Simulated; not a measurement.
# Alloy of GaN and ZnO (5 of 8 Ga sites, 5 of 8 N sites exchanged), 16 atoms with displaced atoms, part 2 of 2

PAW. Earlier steps stand in the parts before.

**6. Changed settings: k points one point at (½, ½, ½), occupations Gaussian, functional Hartree–Fock**

in.yaml

```yaml
crystal:
  lattice:
    - [6.428711, 0.000000, 0.000000]
    - [0.000000, 5.567427, 0.000000]
    - [0.000000, 0.000000, 5.204982]
  atoms:
    - { symbol: Ga, position: [0.262892, 0.161189, 0.459260] }
    - { symbol: Ga, position: [0.008250, 0.674160, 0.516771] }
    - { symbol: Ga, position: [0.472370, 0.313536, 0.001704] }
    - { symbol: Zn, position: [0.746327, 0.186878, 0.491802] }
    - { symbol: Zn, position: [0.457178, 0.667852, 0.481682] }
    - { symbol: Zn, position: [0.005178, 0.330684, 0.030072] }
    - { symbol: Zn, position: [0.221283, 0.829714, 0.027189] }
    - { symbol: Zn, position: [0.753197, 0.814723, 0.993796] }
    - { symbol: O, position: [0.983592, 0.340265, 0.390947] }
    - { symbol: O, position: [0.265256, 0.844387, 0.373601] }
    - { symbol: O, position: [0.988424, 0.678917, 0.864008] }
    - { symbol: O, position: [0.755394, 0.185790, 0.864091] }
    - { symbol: O, position: [0.508664, 0.661108, 0.853228] }
    - { symbol: N, position: [0.519164, 0.342093, 0.372609] }
    - { symbol: N, position: [0.749010, 0.851717, 0.386001] }
    - { symbol: N, position: [0.244419, 0.185005, 0.860789] }
kpoints:
  mp_grid: { grid: [1, 1, 1], shift: [0.5, 0.5, 0.5] }
hamiltonian:
  xc: hf
scf:
  occupations: { method: gaussian, width: 0.01 }
  max_iter: 60
output:
  forces: true
  eigenvalues: true
  stress: true
  write_density: true
  write_potential: true
  elf: true
  volumetric_format: npy
```

Launch:

```bash
$ dft run in.yaml --threads 2 --pin off --max-ram 30400MiB --runs-dir r --events-out ev --progress --plain --backend cuda --devices 0, --max-vram 18GiB
```

The log of the run:

```text
Pseudopotentials: kind: paw
Functional definition: HF
  exchange = exact_x
  correlation = 0
Crystal: 16 atoms, lattice volume = 186.293 Å³
Basis set: ecut = 420 eV, 3667 PW (Γ)
Bands: 88, of which v1, the nominal top of the filled ones, is band 72 counted from 1 (71 counted from 0)
Symmetry: 1 space group operations
Space group: P1 (ITA 1), of the structure as read, at distance tolerance 5.7e-5 Å
k-points: 1
Non-local potential: Ga, projectors of the file, l = 0: 2, l = 1: 2, l = 2: 3, l = 3: 1
Non-local potential: Zn, projectors of the file, l = 0: 2, l = 1: 2, l = 2: 3, l = 3: 1
Non-local potential: O, projectors of the file, l = 0: 2, l = 1: 2, l = 2: 1
Non-local potential: N, projectors of the file, l = 0: 2, l = 1: 2, l = 2: 1
PAW form: soft (Blöchl's): semilocal exchange-correlation on the pseudo side does not see the compensation charge
PAW frozen core: Ga, regenerated for the run's functional, and the local potential with it (the file was generated under x = pbe(κ = 0.804, μ = 0.2195149727645171), c = pbe(β = 0.06672455060314922))
PAW frozen core: Zn, regenerated for the run's functional, and the local potential with it (the file was generated under x = pbe(κ = 0.804, μ = 0.2195149727645171), c = pbe(β = 0.06672455060314922))
PAW frozen core: O, regenerated for the run's functional, and the local potential with it (the file was generated under x = pbe(κ = 0.804, μ = 0.2195149727645171), c = pbe(β = 0.06672455060314922))
PAW frozen core: N, regenerated for the run's functional, and the local potential with it (the file was generated under x = pbe(κ = 0.804, μ = 0.2195149727645171), c = pbe(β = 0.06672455060314922))
PAW one-centre angular grid: Ga, 590 points (default); XC on 64 Gauss nodes
PAW one-centre angular grid: Zn, 590 points (default); XC on 64 Gauss nodes
PAW one-centre angular grid: O, 110 points (default); XC on 64 Gauss nodes
PAW one-centre angular grid: N, 110 points (default); XC on 64 Gauss nodes
Initial density: superposition of atomic densities (neutral atoms: chi_scale 0, normalization atom), corrected by the library's trained network
Initial wavefunctions: pseudopotential atomic-orbital guess
Functional: x = pbe(κ = 0.804, μ = 0.2195149727645171), c = none, warm-up for x = 0 pbe(κ = 0.804, μ = 0.2195149727645171) + 1 exact, c = none
SCF iter   1: F=—  HF=-31553.363793 eV  |F-HF|=—  |Δ(HF+E_count)|=         —  Δρ=1.38e-2  dr2=3.18e-1  ethr=1.77e-3  ⟨swp⟩=14.0  Hψ=442  notcnv=0
preconditioner: auto → none  [insulator: Δε(μ)=3.015 eV  Ē_g=14.058 eV  σ=0.010 eV  W_gap=1.00  n_scr=60 (ndim 8)  ℏωp=32.6 eV  f_vac=0.014  D(μ)=0.00/eV (n_scr^D=0)]
SCF iter   2: F=—  HF=-31553.351615 eV  |F-HF|=—  |Δ(HF+E_count)|=   1.22e-2  Δρ=1.04e-2  dr2=2.47e-1  ethr=2.21e-4  ⟨swp⟩=6.0  Hψ=276  notcnv=0
iter 3 solved again at ethr=1.31e-5 eV; its pass at ethr=1.71e-4 eV (dr2=1.89e-2 eV) is discarded
SCF iter   3: F=—  HF=-31553.300661 eV  |F-HF|=—  |Δ(HF+E_count)|=   5.10e-2  Δρ=3.42e-3  dr2=1.90e-2  ethr=1.31e-5  ⟨swp⟩=3.0  Hψ=396  notcnv=0
SCF iter   4: F=—  HF=-31553.301706 eV  |F-HF|=—  |Δ(HF+E_count)|=   1.05e-3  Δρ=2.20e-3  dr2=8.49e-3  ethr=1.31e-5  ⟨swp⟩=6.0  Hψ=222  notcnv=0
SCF iter   5: F=-31553.301297 eV  HF=-31553.301346 eV  |F-HF|=4.99e-5  |Δ(HF+E_count)|=   3.60e-4  Δρ=5.25e-4  dr2=3.99e-4  ethr=5.90e-6  ⟨swp⟩=6.0  Hψ=211  notcnv=0
SCF 1 stopped early in 5 iterations: F = -31553.301297 eV  dr2 = 3.99e-4
Initial density: handed on by an earlier stage of this run
Initial wavefunctions: those handed on with the density
Functional: x = 0 pbe(κ = 0.804, μ = 0.2195149727645171) + 1 exact, c = none
Exchange kernel: α = 1.0000, full range, Wigner–Seitz truncation, v(0) = 1113.6617 eV·Å³, q-mesh 1×1×1, nearest image of the exchange supercell L = 5.20 Å, pair-density grid 36×30×30, without the augmentation charges, whose exchange is taken in its separable form (sized by the pseudopotential files, 45×40×36 at the most)
Frozen-core exchange: fock
SCF iter   1: F=—  HF=-31566.057340 eV  |F-HF|=—  |Δ(HF+E_count)|=         —  Δρ=5.76e-2  dr2=3.22e0  ethr=2.77e-6  ⟨swp⟩=8.0  Hψ=461  notcnv=0
preconditioner: auto → none  [insulator: Δε(μ)=11.979 eV  Ē_g=29.446 eV  σ=0.010 eV  W_gap=1.00  n_scr=60 (ndim 8)  ℏωp=32.6 eV  f_vac=0.019  D(μ)=0.00/eV (n_scr^D=0)]
SCF iter   2: F=—  HF=-31564.409105 eV  |F-HF|=—  |Δ(HF+E_count)|=    1.65e0  Δρ=1.33e-2  dr2=1.20e0  ethr=2.77e-6  ⟨swp⟩=6.0  Hψ=404  notcnv=0
SCF iter   3: F=—  HF=-31567.763837 eV  |F-HF|=—  |Δ(HF+E_count)|=    3.35e0  Δρ=2.32e-2  dr2=7.57e-1  ethr=2.77e-6  ⟨swp⟩=6.0  Hψ=442  notcnv=0
SCF iter   4: F=—  HF=-31567.938074 eV  |F-HF|=—  |Δ(HF+E_count)|=   1.74e-1  Δρ=9.23e-3  dr2=1.59e-1  ethr=2.77e-6  ⟨swp⟩=6.0  Hψ=367  notcnv=0
SCF iter   5: F=—  HF=-31568.015425 eV  |F-HF|=—  |Δ(HF+E_count)|=   7.74e-2  Δρ=1.37e-3  dr2=1.17e-2  ethr=2.77e-6  ⟨swp⟩=6.0  Hψ=369  notcnv=0
SCF iter   6: F=-31568.025701 eV  HF=-31568.028552 eV  |F-HF|=2.85e-3  |Δ(HF+E_count)|=   1.31e-2  Δρ=9.43e-4  dr2=2.21e-3  ethr=2.33e-6  ⟨swp⟩=6.0  Hψ=326  notcnv=0
SCF 2 stopped early in 6 iterations: F = -31568.025701 eV  dr2 = 2.21e-3
  Residual-converged pass: ⟨swp⟩=4.0  Hψ=273  notcnv=0  max |occ|·‖R‖ = 4.4e-6 eV (tolerance 6.7e-6 eV)  dr2=2.20e-3  dr2_onsite=1.78e-3  max |Δocc| = 0.0e0
hybrid outer 1: dexx = +5.599e0 eV, tail = 5.06e-2 eV
SCF iter   1: F=—  HF=-31567.838310 eV  |F-HF|=—  |Δ(HF+E_count)|=         —  Δρ=1.10e-3  dr2=3.18e-3  ethr=1.76e-4  ⟨swp⟩=5.0  Hψ=203  notcnv=0
preconditioner: auto → none  [insulator: Δε(μ)=11.781 eV  Ē_g=28.813 eV  σ=0.010 eV  W_gap=1.00  n_scr=60 (ndim 8)  ℏωp=32.6 eV  f_vac=0.036  D(μ)=0.00/eV (n_scr^D=0)]
SCF iter   2: F=—  HF=-31567.842975 eV  |F-HF|=—  |Δ(HF+E_count)|=   4.66e-3  Δρ=6.83e-4  dr2=9.09e-4  ethr=1.24e-6  ⟨swp⟩=6.0  Hψ=359  notcnv=0
SCF iter   3: F=—  HF=-31567.843330 eV  |F-HF|=—  |Δ(HF+E_count)|=   3.55e-4  Δρ=4.45e-4  dr2=4.67e-4  ethr=4.94e-7  ⟨swp⟩=6.0  Hψ=298  notcnv=0
SCF iter   4: F=—  HF=-31567.843279 eV  |F-HF|=—  |Δ(HF+E_count)|=   5.07e-5  Δρ=1.86e-4  dr2=6.60e-5  ethr=2.05e-7  ⟨swp⟩=5.0  Hψ=189  notcnv=0  defer=6
SCF iter   5: F=-31567.843257 eV  HF=-31567.843262 eV  |F-HF|=4.54e-6  |Δ(HF+E_count)|=   1.72e-5  Δρ=4.90e-5  dr2=4.58e-6  ethr=3.64e-8  ⟨swp⟩=7.0  Hψ=223  notcnv=0
SCF 3 stopped early in 5 iterations: F = -31567.843257 eV  dr2 = 4.58e-6
  Residual-converged pass: ⟨swp⟩=4.0  Hψ=276  notcnv=0  max |occ|·‖R‖ = 2.5e-6 eV (tolerance 6.7e-6 eV)  dr2=4.74e-6  dr2_onsite=1.40e-6  max |Δocc| = 0.0e0
hybrid outer 2: dexx = +5.602e-3 eV, tail = 1.84e-4 eV, Δε = 6.33e-2 eV (about 5.02e-3 eV left of the loop's levels), ΔF = 2.50e-1 eV/Å (tail 7.51e-2)
SCF iter   1: F=—  HF=-31567.842572 eV  |F-HF|=—  |Δ(HF+E_count)|=         —  Δρ=7.56e-5  dr2=1.51e-5  ethr=6.37e-7  ⟨swp⟩=9.0  Hψ=239  notcnv=0
preconditioner: auto → none  [insulator: Δε(μ)=11.799 eV  Ē_g=28.810 eV  σ=0.010 eV  W_gap=1.00  n_scr=60 (ndim 8)  ℏωp=32.6 eV  f_vac=0.036  D(μ)=0.00/eV (n_scr^D=0)]
SCF iter   2: F=—  HF=-31567.842601 eV  |F-HF|=—  |Δ(HF+E_count)|=   2.86e-5  Δρ=6.39e-5  dr2=7.32e-6  ethr=3.36e-9  ⟨swp⟩=6.0  Hψ=320  notcnv=0
SCF iter   3: F=—  HF=-31567.842603 eV  |F-HF|=—  |Δ(HF+E_count)|=   1.94e-6  Δρ=1.70e-5  dr2=6.99e-7  ethr=3.30e-9  ⟨swp⟩=7.0  Hψ=255  notcnv=0
SCF iter   4: F=—  HF=-31567.842603 eV  |F-HF|=—  |Δ(HF+E_count)|=   1.95e-7  Δρ=1.11e-5  dr2=2.44e-7  ethr=2.05e-10  ⟨swp⟩=8.0  Hψ=255  notcnv=0
SCF iter   5: F=—  HF=-31567.842603 eV  |F-HF|=—  |Δ(HF+E_count)|=   2.52e-8  Δρ=4.95e-6  dr2=4.78e-8  ethr=1.16e-10  ⟨swp⟩=10.0  Hψ=240  notcnv=0
SCF iter   6: F=-31567.842603 eV  HF=-31567.842603 eV  |F-HF|=5.89e-9  |Δ(HF+E_count)|=   1.23e-8  Δρ=2.01e-6  dr2=7.41e-9  ethr=2.39e-11  ⟨swp⟩=10.0  Hψ=218  notcnv=0
SCF 4 converged in 6 iterations: F = -31567.842603 eV  dr2 = 7.41e-9
  Residual-converged pass: ⟨swp⟩=3.0  Hψ=214  notcnv=0  max |occ|·‖R‖ = 8.0e-7 eV (tolerance 2.4e-6 eV)  dr2=7.49e-9  dr2_onsite=6.41e-10  max |Δocc| = 0.0e0
[... from here the SCF cycle lines were not kept, up to the last twenty ...]
hybrid outer 3: dexx = +4.781e-5 eV, tail = 1.80e-6 eV, Δε = 4.06e-3 eV (about 4.36e-4 eV left of the loop's levels), ΔF = 2.22e-2 eV/Å (tail 8.33e-3)
SCF iter   1: F=—  HF=-31567.842596 eV  |F-HF|=—  |Δ(HF+E_count)|=         —  Δρ=4.69e-6  dr2=1.22e-7  ethr=6.23e-9  ⟨swp⟩=10.0  Hψ=246  notcnv=0
preconditioner: auto → none  [insulator: Δε(μ)=11.800 eV  Ē_g=28.806 eV  σ=0.010 eV  W_gap=1.00  n_scr=60 (ndim 8)  ℏωp=32.6 eV  f_vac=0.036  D(μ)=0.00/eV (n_scr^D=0)]
SCF iter   2: F=—  HF=-31567.842596 eV  |F-HF|=—  |Δ(HF+E_count)|=   2.84e-7  Δρ=4.77e-6  dr2=4.90e-8  ethr=2.06e-11  ⟨swp⟩=8.0  Hψ=360  notcnv=0  defer=1
SCF iter   3: F=-31567.842596 eV  HF=-31567.842596 eV  |F-HF|=2.53e-9  |Δ(HF+E_count)|=   3.57e-8  Δρ=1.71e-6  dr2=4.31e-9  ethr=1.89e-11  ⟨swp⟩=8.0  Hψ=297  notcnv=0
SCF 5 converged in 3 iterations: F = -31567.842596 eV  dr2 = 4.31e-9
  Residual-converged pass: ⟨swp⟩=2.0  Hψ=159  notcnv=0  max |occ|·‖R‖ = 1.5e-6 eV (tolerance 2.4e-6 eV)  dr2=4.29e-9  dr2_onsite=6.99e-10  max |Δocc| = 0.0e0
hybrid outer 4: dexx = +4.352e-7 eV, tail = 3.39e-8 eV, Δε = 2.69e-4 eV (about 3.94e-5 eV left of the loop's levels), ΔF = 4.79e-3 eV/Å (tail 2.35e-3)
hybrid SCF converged: 4 outer / 20 inner (+5 warm-up), last move |dexx| = 4.35e-7 eV, tail = 3.39e-8 eV
Stability not checked: this state was not tested for a lower state beside it, because the functional holds exact exchange (a hybrid, or Hartree-Fock), whose exchange loop this test does not read (fock_operator; see scf.lower_state_search)
Free energy (F): -31567.842596 eV
Harris-Foulkes:  -31567.842596 eV  (|F-HF|=2.53e-9)
Internal energy: -31567.842596 eV  (E = F + TS)
E sigma→0 (E₀):  -31567.842596 eV
Fermi energy:    10.482229 eV
--- Per-component energies (eV) ---
  E_band       = -1174.829742
  E_kinetic    = 2284.160192
  E_local      = -16149.791502  (includes V_loc(G=0)·N_el)
  E_nonlocal   = 4773.040764
  E_hartree    = 7068.186837
  E_xc         = 0.000000
  E_vxc        = 0.000000  (∫ρ·V_xc dr)
  E_exx        = -2239.176853  (= α·E_x^exact, valence–valence)
  E_paw        = -15229.604411  (= ΣΔE_a)
  E_vpaw       = -1740.270931  (= ΣTr[D̂ρ^β])
  E_aug_tail   = 0.009878  (compensation charges beyond the density's cutoff)
  E_ewald      = -12084.247568
  E_core_change = 9.580056  (= ΣΔE_core)
  E_smearing   = -0.000000  (= −TS)
  E_closure    = 0.000011  (closes the sum)
  Σ components = -31567.842596   (vs F -31567.842596, Δ=0.00e0)
--- Forces (eV/Å), atoms counted from 1 ---
  atom   1  Ga     1.16795265     3.11029776     4.23151898
  atom   2  Ga    -4.95123390     1.20864464    -1.31697627
  atom   3  Ga     4.82727302     1.90773362    -0.72402588
  atom   4  Zn    -0.24498844    -2.70572064     1.91041388
  atom   5  Zn     7.98016941    -2.96672801     2.67726267
  atom   6  Zn    -1.71395129    -0.49337974    -2.68316697
  atom   7  Zn     1.42456556     0.96615439    -4.01317611
  atom   8  Zn    -2.43003100     2.00007500     1.58348213
  atom   9  O      5.21089150     2.32253262    -0.00860262
  atom  10  O     -6.15857770     2.28815390    -0.03350568
  atom  11  O      3.02625367    -1.78715222    -0.71732922
  atom  12  O     -1.55109482     0.51758275     2.13380159
  atom  13  O     -2.41789271    -1.32440953     1.90765129
  atom  14  N     -6.53825373    -0.31264403    -3.11616477
  atom  15  N      3.11198686    -2.63964634    -0.56949130
  atom  16  N     -0.74293545    -2.09180270    -1.26122879
  max |Σ_I F_I| component: 4.63e-4 eV/Å
--- Stress (GPa, compression-positive) ---
       -0.451847      -3.729375       3.289717
       -3.729374      11.356109       0.283150
        3.289716       0.283151      16.129643
  P = ⅓ Tr σ = 9.0113 GPa (90.113 kbar)
--- Band table (eV) ---
  k-point 0: bands = ["-24.5749", "-22.4334", "-22.3613", "-19.4472", "-19.2551", "-19.2163", "-19.1665", "-19.0912", "-19.0252", "-18.9898", "-18.8443", "-18.8130", "-18.7713", "-18.7605", "-18.5874", "-17.8859", "-17.5957", "-17.4274", "-17.3911", "-17.2869", "-14.1057", "-13.8171", "-12.0611", "-8.9407", "-8.5340", "-8.4304", "-8.1586", "-8.1473", "-7.6184", "-7.5433", "-7.3753", "-7.3003", "-7.2139", "-7.1885", "-7.0184", "-6.9743", "-6.5972", "-6.4612", "-6.3984", "-6.1790", "-6.1396", "-6.1043", "-5.9355", "-5.9118", "-5.7078", "-5.6153", "-5.3913", "-5.2972", "-3.8250", "-3.1800", "-3.1075", "-2.4029", "-2.1114", "-1.7757", "-1.6057", "-1.4020", "-1.0598", "-0.7506", "0.0993", "0.4342", "0.4831", "1.0874", "1.4305", "1.5680", "1.8405", "2.5159", "2.6853", "2.8215", "3.0847", "3.9370", "4.3265", "4.5822", "16.3822", "17.3530", "17.6961", "18.3322", "19.0557", "19.5106", "20.1110", "20.3612", "20.8937", "21.4772", "22.0252", "22.6920", "22.9723", "23.4121", "23.7778", "24.0051"]
```

Run time: 14 s. Hardware: 1 × data-centre GPU with 2 threads, shared host; peak host memory 1.5 GiB.

Compared with the base run, forces by 0.851 eV/Å rms; pressure +3.57 GPa; frontier spacing 11.80 eV (base 1.98). Total energies of different functionals, charges or dispersion terms don't compare.

**7. Changed settings: accuracy high, k points 1×1×2**

Changes to in.yaml since step 6:

```diff
@@ -1 +1,2 @@
+accuracy: high
 crystal:
@@ -23,8 +24,8 @@
 kpoints:
-  mp_grid: { grid: [1, 1, 1], shift: [0.5, 0.5, 0.5] }
+  mp_grid: { grid: [1, 1, 2] }
 hamiltonian:
-  xc: hf
+  xc: pbesol
 scf:
-  occupations: { method: gaussian, width: 0.01 }
-  max_iter: 60
+  occupations: { method: fermi_dirac, width: 0.01 }
+  max_iter: 90
 output:
@@ -33,5 +34 @@
   stress: true
-  write_density: true
-  write_potential: true
-  elf: true
-  volumetric_format: npy
```

Launch:

```bash
$ dft run in.yaml --threads 2 --pin off --max-ram 30400MiB --runs-dir r --events-out ev --progress --plain
```

The log of the run (excerpt; [...] marks lines left out):

```text
[... 2 set-up lines as earlier in the session ...]
[...]
Crystal: 16 atoms, lattice volume = 186.293 Å³
Basis set: ecut = 420 eV, 3667 PW (Γ), exchange–correlation on 100×90×90 points (8 copies of the dense FFT grid, shifted against one another)
Bands: 88, of which v1, the nominal top of the filled ones, is band 72 counted from 1 (71 counted from 0)
[... 2 set-up lines as earlier in the session ...]
k-points: 2
[...]
SCF iter   1: F=—  HF=-31572.440432 eV  |F-HF|=—  |Δ(HF+E_count)|=         —  Δρ=2.55e-2  dr2=1.54e0  ethr=1.77e-3  ⟨swp⟩=6.0  Hψ=692  notcnv=0
[...]
SCF iter  18: F=-31572.217365 eV  HF=-31572.217365 eV  |F-HF|=8.00e-11  |Δ(HF+E_count)|=  7.28e-12  Δρ=2.02e-7  dr2=1.03e-10  ethr=1.00e-12  ⟨swp⟩=4.0  Hψ=577  notcnv=0
[...]
SCF converged after 18 iterations
Free energy (F): -31572.217365 eV
[...]
E sigma→0 (E₀):  -31572.212399 eV
Entropy (-TS):   -0.009932 eV (-0.621 meV/atom)
Fermi energy:    8.845434 eV
[...]
--- Forces (eV/Å), atoms counted from 1 ---
  atom   1  Ga     0.42700174     2.79411106     2.99635964
  atom   2  Ga    -3.10706979     0.32962739    -1.49451584
  atom   3  Ga     3.65152173     1.70203183    -0.08566705
  atom   4  Zn    -0.45220217    -2.59877953     1.40498429
  atom   5  Zn     6.02335358    -3.42104954     2.11512848
  atom   6  Zn    -0.72928445    -0.27894770    -1.90541844
  atom   7  Zn     1.14003896     0.87725330    -3.27285235
  atom   8  Zn    -2.05566143     1.80060994     1.56197863
[...]
--- Stress (GPa, compression-positive) ---
       12.415427      -2.797194       2.810515
       -2.797194       0.687963      -0.238174
        2.810515      -0.238173       4.486917
  P = ⅓ Tr σ = 5.8634 GPa (58.634 kbar)
--- Band table (eV) ---
[...]
```

Wall time 4.2 s (2 threads, shared host); peak memory 0.62 GiB.

Change from the base: energy +109.6 meV/atom; forces by 0.205 eV/Å rms; pressure +0.42 GPa.

**8. Outcome**

What follows sums up all 2 parts.

| settings | status | cycles | time | energy from base (meV/atom) | forces from base (eV/Å rms) | filled to empty level on the mesh (eV) |
| --- | --- | --- | --- | --- | --- | --- |
| base | converged | 10 | 4 s (2 CPU threads) | 0 | 0 | 1.98 |
| cutoff 350 eV, functional revPBE | converged, settings too loose | 9 | 3.4 s (2 CPU threads) | - | 0.108 | 2.03 |
| density threshold 0.01 eV, xc grid 3 | converged, settings too loose | 6 | 3.3 s (2 CPU threads) | 0.0 | 0.000 | 1.98 |
| smearing width 2.0 eV, charge changed by 6 | converged, settings too loose | 12 | 6.6 s (2 CPU threads) | - | 0.860 | - |
| k points one point at (½, ½, ½), occupations Gaussian, functional Hartree–Fock | converged | 25 | 14 s (GPU) | - | 0.851 | 11.80 |
| accuracy high, k points 1×1×2 | converged | 18 | 4.2 s (2 CPU threads) | +109.6 | 0.205 | - |

**What this shows.** Among these variants the forces move most with smearing width 2.0 eV, charge changed by 6 (0.860 eV/Å rms) and least with density threshold 0.01 eV, xc grid 3 (0.000). The base mesh is coarse for so small a cell, so pressure, spacing and their changes aren't converged values of the solid.
